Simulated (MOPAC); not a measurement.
# C2H3BrO (SMILES CC(=O)Br) at PM6

Aim: the vertical ionisation energy of C2H3BrO at PM6, from 2 runs. 

The calculation is run with MOPAC 23.2.5.

8 further runs of the same task are left out: 1 that didn't finish, 7 set aside as unsound or not needed.

### Step 1. The structure to begin with

C2H3BrO has 7 atoms, charge 0, and is taken as a singlet. As SMILES, `CC(=O)Br`. Geometry: optimised at PM6.

Bond lengths: C1–C2 1.481 Å, C2–O3 1.186 Å, C2–Br4 1.999 Å, C1–H5 1.104 Å, C1–H6 1.105 Å, C1–H7 1.105 Å. Angles: C1–C2–O3 128.7°, C1–C2–Br4 110.7°, O3–C2–Br4 120.6°, C2–C1–H5 111.5°, C2–C1–H6 112.0°, C2–C1–H7 112.0°, H5–C1–H6 107.5°, H5–C1–H7 107.5°, H6–C1–H7 106.0°.

### Step 2. Vibrational wavenumbers at PM6

File c2h3bro.mop:

```
PM6 FORCE THERMO(298,398,100) AUX(PRECISION=9) THREADS=1
PM6 frequencies
CC(=O)Br
C 0.315216 1 0.583938 1 0.222628 1
C -0.335925 1 -0.735004 1 0.049047 1
O -0.592420 1 -1.550195 1 0.871979 1
Br -0.786890 1 -1.051279 1 -1.872249 1
H 0.572925 1 0.771878 1 1.279081 1
H -0.332691 1 1.413149 1 -0.113850 1
H 1.246198 1 0.667418 1 -0.366354 1
```

Run with:

```bash
mopac c2h3bro.mop
```

c2h3bro.out:

```text
MOPAC v23.2.5
PM6 CALCULATION RESULTS
[...]
           Empirical Formula: C2 H3 O Br  =     7 atoms
      MOLECULAR POINT GROUP   :   Cs
[...]
 DIPOLE           X         Y         Z       TOTAL
 POINT-CHG.    -3.572     0.804     0.001     3.661
 HYBRID         0.248    -0.221     0.000     0.332
 SUM           -3.324     0.583     0.001     3.375
          GRADIENT NORM =   0.11352
[...]
          ZERO POINT ENERGY      26.817 KCAL/MOL
[...]
 FREQUENCY           163.80         C 1 -- H 7         +34.2% (319.6%)      0.1%
[...]
 FREQUENCY           298.74         C 1 -- C 2         +27.1% (250.8%)      0.0%
[...]
 FREQUENCY          1881.03         C 2 -- O 3         +50.3% ( 98.9%)     99.5%
[...]
 FREQUENCY          2664.19         C 1 -- H 7         +49.2% ( 72.4%)     97.6%
[...]
 FREQUENCY          2673.25         C 1 -- H 5         +66.7% ( 84.3%)     99.5%
[...]
 FREQUENCY          2772.27         C 1 -- H 6         +34.0% ( 56.1%)     95.4%
[...]
   TEMP. (K)   PARTITION FUNCTION   H.O.F.    ENTHALPY  HEAT CAPACITY ENTROPY
                                   KCAL/MOL   CAL/MOLE    CAL/K/MOL  CAL/K/MOL
 298.00  VIB.     0.3508D+01                  1214.3989     9.0359     6.5694
         ROT.     0.1037D+06                   888.2803     2.9808    25.9321
         INT.     0.3639D+06                  2102.6792    12.0167    32.5014
         TRA.     0.1318D+28                  1480.4672     4.9680    40.3316
         TOT.                      -44.571    3583.1464    16.9847    72.8330
 298.00  VIB.     0.3508D+01                  1214.3989     9.0359     6.5694
         ROT.     0.1037D+06                   888.2803     2.9808    25.9321
[...]
           FORCE CONSTANT IN CARTESIAN COORDINATES (Millidynes/A)
    ATOM   CHEMICAL       X               Y               Z
   NUMBER   SYMBOL  FORCE CONSTANT  FORCE CONSTANT  FORCE CONSTANT
      1       C        7.307295        6.549202        5.904120
      2       C       11.025304        9.608070        2.319683
      3       O        6.443575        9.091947        0.340667
      4      Br        0.699711        2.324160        0.094222
      5       H        1.215795        3.548837        0.494206
      6       H        1.226172        1.265377        2.738271
      7       H        1.226266        1.265202        2.738352
[...]
 * JOB ENDED NORMALLY *
[...]
```

Run time: 0.14 s. Hardware: 1 thread of Arm Neoverse N1, shared host.

### Step 3. The doublet cation: a single-point energy at PM6

File mol.mop:

```
CHARGE=1 1SCF UHF DISP PM6 THREADS=1 AUX(PRECISION=6)
job C2H3BrO

C 0.315216 1 0.583938 1 0.222628 1
C -0.335925 1 -0.735004 1 0.049047 1
O -0.592420 1 -1.550195 1 0.871979 1
Br -0.786890 1 -1.051279 1 -1.872249 1
H 0.572925 1 0.771878 1 1.279081 1
H -0.332691 1 1.413149 1 -0.113850 1
H 1.246198 1 0.667418 1 -0.366354 1
```

Run with:

```bash
mopac mol.mop
```

mol.out, cut to the lines that bear on the results:

```text
MOPAC v23.2.5
PM6 CALCULATION RESULTS
[...]
           Empirical Formula: C2 H3 O Br  =     7 atoms
      MOLECULAR POINT GROUP   :   Cs
[...]
     SCF FIELD WAS ACHIEVED
[...]
                              SUM =        193.71871 KCAL/MOL = FINAL HEAT OF FORMATION
          TOTAL ENERGY            =       -795.17305 EV
          ELECTRONIC ENERGY       =      -2143.59047 EV
          CORE-CORE REPULSION     =       1348.41741 EV
          COSMO AREA              =        107.30 SQUARE ANGSTROMS
          COSMO VOLUME            =         93.00 CUBIC ANGSTROMS
          IONIZATION POTENTIAL    =         16.773906 EV
          ALPHA SOMO LUMO (EV)    =        -16.917 -6.876
          BETA  SOMO LUMO (EV)    =        -16.774 -9.743
          NO. OF ALPHA ELECTRONS  =         12
          NO. OF BETA  ELECTRONS  =         11
          MOLECULAR WEIGHT        =        122.9491         POINT GROUP:  Cs
[...]
                             CARTESIAN COORDINATES
   1    C        0.315216000     0.583938000     0.222628000
   2    C       -0.335925000    -0.735004000     0.049047000
   3    O       -0.592420000    -1.550195000     0.871979000
   4   Br       -0.786890000    -1.051279000    -1.872249000
   5    H        0.572925000     0.771878000     1.279081000
   6    H       -0.332691000     1.413149000    -0.113850000
   7    H        1.246198000     0.667418000    -0.366354000
           Empirical Formula: C2 H3 O Br  =     7 atoms
      MOLECULAR POINT GROUP   :   Cs
[...]
              NET ATOMIC CHARGES AND DIPOLE CONTRIBUTIONS
  ATOM NO.   TYPE          CHARGE      No. of ELECS.   s-Pop       p-Pop       d-Pop
    1          C          -0.571042        4.5710     1.10566     3.46538
    2          C           0.505204        3.4948     1.16267     2.33213
    3          O          -0.115253        6.1153     1.85529     4.25997
    4         Br           0.441287        6.5587     1.98794     4.56275     0.00802
    5          H           0.259650        0.7404     0.74035
    6          H           0.240373        0.7596     0.75963
    7          H           0.239781        0.7602     0.76022
 DIPOLE           X         Y         Z       TOTAL
 POINT-CHG.     1.524     2.817     1.240     3.434
 HYBRID        -0.246    -0.403    -0.356     0.591
 SUM            1.278     2.414     0.884     2.871
[...]
                    (S**2)  =    0.770938
[...]
 * JOB ENDED NORMALLY *
[...]
```

Run time: 0.04 s. Hardware: 1 thread of Arm Neoverse N1, shared host.

### Step 4. Summary of results

Level: PM6.

| quantity | value |
| --- | --- |
| run 2, PM6: heat of formation | -44.6 kcal/mol |
| run 2, PM6: lowest harmonic wavenumber | 164 cm⁻¹ |
| run 2, PM6: highest harmonic wavenumber | 2772 cm⁻¹ |
| run 2, PM6: zero-point energy | 112.2 kJ/mol |
| doublet cation: total energy | -29.22207 Eh |
| doublet cation: HOMO energy (over α and β) | -16.77 eV |
| doublet cation: LUMO energy (over α and β) | -9.74 eV |
| doublet cation: heat of formation | 193.7 kcal/mol |
| doublet cation: ⟨S²⟩ | 0.771 |
| vertical ionisation energy (to the doublet cation) | 10.333 eV |

In words: The vertical ionisation energy comes to 10.33 eV (238 kcal/mol). All 15 modes (run 2, PM6) are real, so the shape is a minimum at this level.
